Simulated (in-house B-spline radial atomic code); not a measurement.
# Np⁵¹⁺: excited configurations in jj coupling

How much energy does it take to promote electrons of Np⁵¹⁺ to other shells? Each configuration is solved by itself and compared with the reference.

Method: Dirac-Hartree-Fock, average of configuration, Fermi nucleus, basis-set limit. Code: in-house B-spline radial atomic code version 1.

### 1 The atom as given

- element: neptunium (Z = 93)
- charge: +51
- electrons: 42
- configuration: 1s2 2s2 2p6 3s2 3p6 3d10 4s2 4p6 4d-4 4d+2
- Hamiltonian: Dirac-Coulomb
- nucleus: Fermi, rms radius 5.744 fm

In configurations, a minus sign after the shell means j = l − 1/2 and a plus sign j = l + 1/2; the count of electrons follows.

Settings of the run:

```ini
Z = 93
electrons = 42.0
configuration = 1s2 2s2 2p6 3s2 3p6 3d10 4s2 4p6 4d-4 4d+2
hamiltonian = dirac
method = hf
spin_polarised = False
nucleus = fermi
rms_radius = 5.743554869145866
mass_number = 237
atomic_mass = 237.04817164
speed_of_light = 137.035999084
```

From the earlier run of the reference: total energy -26988.316111 hartree. Levels, eight at most:

| orbital | occupation | energy (eV) | <r> (bohr) |
| --- | --- | --- | --- |
| 3p3/2 | 4 | -6996.36 | 0.1521 |
| 3d3/2 | 4 | -6431.78 | 0.1310 |
| 3d5/2 | 6 | -6230.97 | 0.1364 |
| 4s1/2 | 2 | -3765.56 | 0.2926 |
| 4p1/2 | 2 | -3604.13 | 0.2882 |
| 4p3/2 | 4 | -3280.04 | 0.3148 |
| 4d3/2 | 4 | -3033.16 | 0.3026 |
| 4d5/2 | 2 | -2969.17 | 0.3099 |

### 2 1s2 2s2 2p6 3s2 3p6 3d10 4s2 4p-1 4p+4 4d-4 4d+2 5p+1

Settings of the run:

```ini
Z = 93
electrons = 42.0
configuration = 1s2 2s2 2p6 3s2 3p6 3d10 4s2 4p-1 4p+4 4d-4 4d+2 5p+1
hamiltonian = dirac
method = hf
spin_polarised = False
nucleus = fermi
rms_radius = 5.743554869145866
mass_number = 237
atomic_mass = 237.04817164
speed_of_light = 137.035999084
```

### 3 Configuration 1s2 2s2 2p6 3s2 3p6 3d-3 3d+6 4s2 4p6 4d-2 4d+4 5f+1

The settings differ from step 2 so:

```diff
@@ -2,3 +2,3 @@
 electrons = 42.0
-configuration = 1s2 2s2 2p6 3s2 3p6 3d10 4s2 4p-1 4p+4 4d-4 4d+2 5p+1
+configuration = 1s2 2s2 2p6 3s2 3p6 3d-3 3d+6 4s2 4p6 4d-2 4d+4 5f+1
 hamiltonian = dirac
```

### 4 1s2 2s2 2p6 3s2 3p6 3d10 4s2 4p6 4d+5 6f+1

The settings differ from step 3 so:

```diff
@@ -2,3 +2,3 @@
 electrons = 42.0
-configuration = 1s2 2s2 2p6 3s2 3p6 3d-3 3d+6 4s2 4p6 4d-2 4d+4 5f+1
+configuration = 1s2 2s2 2p6 3s2 3p6 3d10 4s2 4p6 4d+5 6f+1
 hamiltonian = dirac
```

### 5 1s2 2s2 2p6 3s2 3p6 3d10 4s2 4p-1 4p+4 4d-1 4d+5 5g+1

The settings differ from step 4 so:

```diff
@@ -2,3 +2,3 @@
 electrons = 42.0
-configuration = 1s2 2s2 2p6 3s2 3p6 3d10 4s2 4p6 4d+5 6f+1
+configuration = 1s2 2s2 2p6 3s2 3p6 3d10 4s2 4p-1 4p+4 4d-1 4d+5 5g+1
 hamiltonian = dirac
```

### 6 Configuration 1s2 2s2 2p6 3s2 3p6 3d-4 3d+5 4s2 4p6 4d-1 4d+5 7f+1

The settings differ from step 5 so:

```diff
@@ -2,3 +2,3 @@
 electrons = 42.0
-configuration = 1s2 2s2 2p6 3s2 3p6 3d10 4s2 4p-1 4p+4 4d-1 4d+5 5g+1
+configuration = 1s2 2s2 2p6 3s2 3p6 3d-4 3d+5 4s2 4p6 4d-1 4d+5 7f+1
 hamiltonian = dirac
```

### 7 Run with 1s2 2s2 2p6 3s2 3p6 3d10 4s2 4p6 4d-2 4d+4

The settings differ from step 6 so:

```diff
@@ -2,3 +2,3 @@
 electrons = 42.0
-configuration = 1s2 2s2 2p6 3s2 3p6 3d-4 3d+5 4s2 4p6 4d-1 4d+5 7f+1
+configuration = 1s2 2s2 2p6 3s2 3p6 3d10 4s2 4p6 4d-2 4d+4
 hamiltonian = dirac
```

### 8 Configuration 1s2 2s2 2p6 3s2 3p6 3d10 4s2 4p6 4d-3 4d+3

The settings differ from step 7 so:

```diff
@@ -2,3 +2,3 @@
 electrons = 42.0
-configuration = 1s2 2s2 2p6 3s2 3p6 3d10 4s2 4p6 4d-2 4d+4
+configuration = 1s2 2s2 2p6 3s2 3p6 3d10 4s2 4p6 4d-3 4d+3
 hamiltonian = dirac
```

Before running: How far above the reference does each configuration lie (order and size, in eV)?

The runs gave:

| net move | configuration | energy above the reference (eV) | with Breit, QED, recoil (eV) | largest <r> (bohr) |
| --- | --- | --- | --- | --- |
| 4d3/2 → 4d5/2 | 1s2 2s2 2p6 3s2 3p6 3d10 4s2 4p6 4d-3 4d+3 | 62.560 | 61.554 | 0.315 |
| 2×4d3/2 → 2×4d5/2 | 1s2 2s2 2p6 3s2 3p6 3d10 4s2 4p6 4d-2 4d+4 | 123.83 | 121.94 | 0.315 |
| 4p1/2 → 5p3/2 | 1s2 2s2 2p6 3s2 3p6 3d10 4s2 4p-1 4p+4 4d-4 4d+2 5p+1 | 1694.11 | 1688.55 | 0.543 |
| 4×4d3/2 → 3×4d5/2, 6f7/2 | 1s2 2s2 2p6 3s2 3p6 3d10 4s2 4p6 4d+5 6f+1 | 2106.12 | 2101.00 | 0.841 |
| 3×4d3/2, 4p1/2 → 3×4d5/2, 5g9/2 | 1s2 2s2 2p6 3s2 3p6 3d10 4s2 4p-1 4p+4 4d-1 4d+5 5g+1 | 2248.62 | 2238.70 | 0.496 |
| 3d3/2, 2×4d3/2 → 2×4d5/2, 5f7/2 | 1s2 2s2 2p6 3s2 3p6 3d-3 3d+6 4s2 4p6 4d-2 4d+4 5f+1 | 4910.04 | 4898.99 | 0.534 |
| 3d5/2, 3×4d3/2 → 3×4d5/2, 7f7/2 | 1s2 2s2 2p6 3s2 3p6 3d-4 3d+5 4s2 4p6 4d-1 4d+5 7f+1 | 5601.78 | 5592.36 | 1.20 |

**Reading.** The lowest of them is 4d3/2 → 4d5/2 at 62.560 eV and the highest 3d5/2, 3×4d3/2 → 3×4d5/2, 7f7/2 at 5601.78 eV. 2 of them lie more than 2 % above the ionisation threshold that Koopmans' theorem gives (2969.17 eV), where such states can decay by emitting an electron. Two partly filled shells share a symmetry and can mix in the average, which may lower the energy, for: 3d3/2, 2×4d3/2 → 2×4d5/2, 5f7/2; 3d5/2, 3×4d3/2 → 3×4d5/2, 7f7/2. These are averages over configurations, without correlation, not spectroscopic levels.

Timing: 8 timed runs behind this needed 0.74 to 1.8 s of wall time each (median 0.94 s), on one thread (processor not recorded).
